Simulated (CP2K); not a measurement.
# InCl (SMILES [Cl][In]): GFN1-xTB

What is the vertical singlet–triplet gap of InCl at GFN1-xTB? 

Program for the calculation: CP2K 2026.2.

9 further runs of the same task are left out: 7 that didn't finish, 2 set aside as unsound or not needed.

## 1. The structure to begin with

The species is InCl (2 atoms), meant as a singlet with charge 0. As SMILES, `[Cl][In]`. The shape is that of a PBE0-D4/def2-TZVP optimisation.

Bond lengths: Cl1–In2 2.414 Å.

## 2. A single-point energy at GFN1-xTB

calc.inp

```
&GLOBAL
  PROJECT_NAME calc
  RUN_TYPE ENERGY
  PRINT_LEVEL MEDIUM
&END GLOBAL

&FORCE_EVAL
  METHOD QS
  &DFT
    CHARGE 0
    MULTIPLICITY 1
    &QS
      METHOD XTB
      EPS_DEFAULT 1.0E-10
      &XTB
        GFN_TYPE 1
        CHECK_ATOMIC_CHARGES F
      &END XTB
    &END QS
    &POISSON
      PERIODIC NONE
      POISSON_SOLVER ANALYTIC
    &END POISSON
    &SCF
      SCF_GUESS ATOMIC
      EPS_SCF 1.0E-07
      MAX_SCF 150
      &DIAGONALIZATION
        ALGORITHM STANDARD
      &END DIAGONALIZATION
      &MIXING
        METHOD BROYDEN_MIXING
        ALPHA 0.2
        NBUFFER 8
      &END MIXING
    &END SCF
    &PRINT
      &MOMENTS
        PERIODIC F
        REFERENCE COM
        MAX_MOMENT 1
      &END MOMENTS
      &MO ON
        ENERGIES T
        OCCUPATION_NUMBERS T
        NDIGITS 6
        &EACH
          QS_SCF 0
        &END EACH
        ADD_LAST NUMERIC
      &END MO
      &HIRSHFELD OFF
      &END HIRSHFELD
    &END PRINT
  &END DFT
  &SUBSYS
    &CELL
      ABC [angstrom] 16 16 18.4
      PERIODIC NONE
    &END CELL
    &COORD
      Cl     8.000000     8.000000     7.993240
      In     8.000000     8.000000    10.406760
    &END COORD
  &END SUBSYS
&END FORCE_EVAL
```

The run is started by

```console
$ OMP_NUM_THREADS=1 cp2k.psmp calc.inp > calc.out
```

The log of the run (excerpt; [...] marks lines left out):

```text
CP2K| version string:                                       CP2K version 2026.2
[...]
 GLOBAL| Method name                                                        CP2K
[...]
 GLOBAL| Run type                                                         ENERGY
[...]
                             - Atoms:                                          2
[...]
                             - Spherical basis functions:                     18
[...]
 Number of electrons:                                                         10
[...]
     1 NoMix/Diag. 0.20E+00    0.0     0.12540796        -5.8554618569 -5.86E+00
[...]
    11 Broy./Diag. 0.20E+00    0.0     0.00000007        -5.8627488775 -5.41E-08
  *** SCF run converged in    11 steps ***
[...]
 TB_DIPOLE| Moment [Debye]         -0.00000000      -0.00000000       5.39582831
 TB_DIPOLE| Derivative [a.u.]       0.00000000       0.00000000       0.00000000
[...]
 ENERGY| Total FORCE_EVAL ( QS ) energy [hartree]             -5.862748877485743
[...]
```

It took 0.36 s on 1 thread of Arm Neoverse V1, shared host.

## 3. The triplet, same level

mol.inp

```
&global
 project mol
 run_type ENERGY
 print_level MEDIUM
&end

&force_eval
 method QS
 &dft
  charge 0
  multiplicity 3
  lsd T
  &qs
   method XTB
   eps_default 1.0E-10
   &xtb
    gfn_type 1
    check_atomic_charges F
   &end
  &end
  &poisson
   periodic NONE
   poisson_solver ANALYTIC
  &end
  &scf
   scf_guess ATOMIC
   eps_scf 1.0E-07
   max_scf 150
   &diagonalization
    algorithm STANDARD
   &end
   &mixing
    method BROYDEN_MIXING
    alpha 0.2
    nbuffer 8
   &end
  &end
  &print
   &moments
    periodic F
    reference COM
    max_moment 1
   &end
   &mo ON
    energies T
    occupation_numbers T
    ndigits 6
    &each
     qs_scf 0
    &end
    add_last NUMERIC
   &end
   &hirshfeld OFF
   &end
  &end
 &end
 &subsys
  &cell
   abc [angstrom] 16 16 18.4
   periodic NONE
  &end
  &coord
   Cl     8.000000     8.000000     7.993240
   In     8.000000     8.000000    10.406760
  &end
 &end
&end
```

The run is started by

```console
$ OMP_NUM_THREADS=1 cp2k.psmp mol.inp > mol.out
```

The log of the run (excerpt; [...] marks lines left out):

```text
CP2K| version string:                                       CP2K version 2026.2
[...]
 GLOBAL| Method name                                                        CP2K
[...]
 GLOBAL| Run type                                                         ENERGY
[...]
                             - Atoms:                                          2
[...]
                             - Spherical basis functions:                     18
[...]
 Number of electrons:                                                          6
[...]
     1 NoMix/Diag. 0.20E+00    0.0     0.99295825        -5.5681816279 -5.57E+00
[...]
    24 Broy./Diag. 0.20E+00    0.0     0.00000002        -5.5688399671  1.18E-09
  *** SCF run converged in    24 steps ***
[...]
 TB_DIPOLE| Moment [Debye]         -0.00000000      -0.00000000      -0.99290697
 TB_DIPOLE| Derivative [a.u.]       0.00000000       0.00000000       0.00000000
[...]
 ENERGY| Total FORCE_EVAL ( QS ) energy [hartree]             -5.568839967123229
[...]
```

Run time: 0.38 s. Hardware: 1 thread of Arm Neoverse V1, shared host.

## 4. Results

At GFN1-xTB:

```
                                          quantity         value
                             singlet: total energy   -5.86275 Eh
singlet: dipole moment (from atomic charges alone)        5.40 D
                              singlet: HOMO energy     -11.46 eV
                        singlet: dispersion energy  -1.14 kJ/mol
                             triplet: total energy   -5.56884 Eh
triplet: dipole moment (from atomic charges alone)        0.99 D
       triplet: HOMO energy (highest over α and β)      -3.82 eV
                        triplet: dispersion energy  -1.14 kJ/mol
  vertical energy of the triplet above the singlet      7.998 eV
```

The method runs without spin polarisation, so open shells lack the exchange term that lowers high spin: such gaps come out too high and can have the wrong sign. At this shape the triplet lies 8.00 eV (772 kJ/mol) above the singlet. The dipole (singlet) comes from point charges on the atoms alone, without atomic dipoles, so it is partial. The dipole (triplet) comes from point charges on the atoms alone, without atomic dipoles, so it is partial.
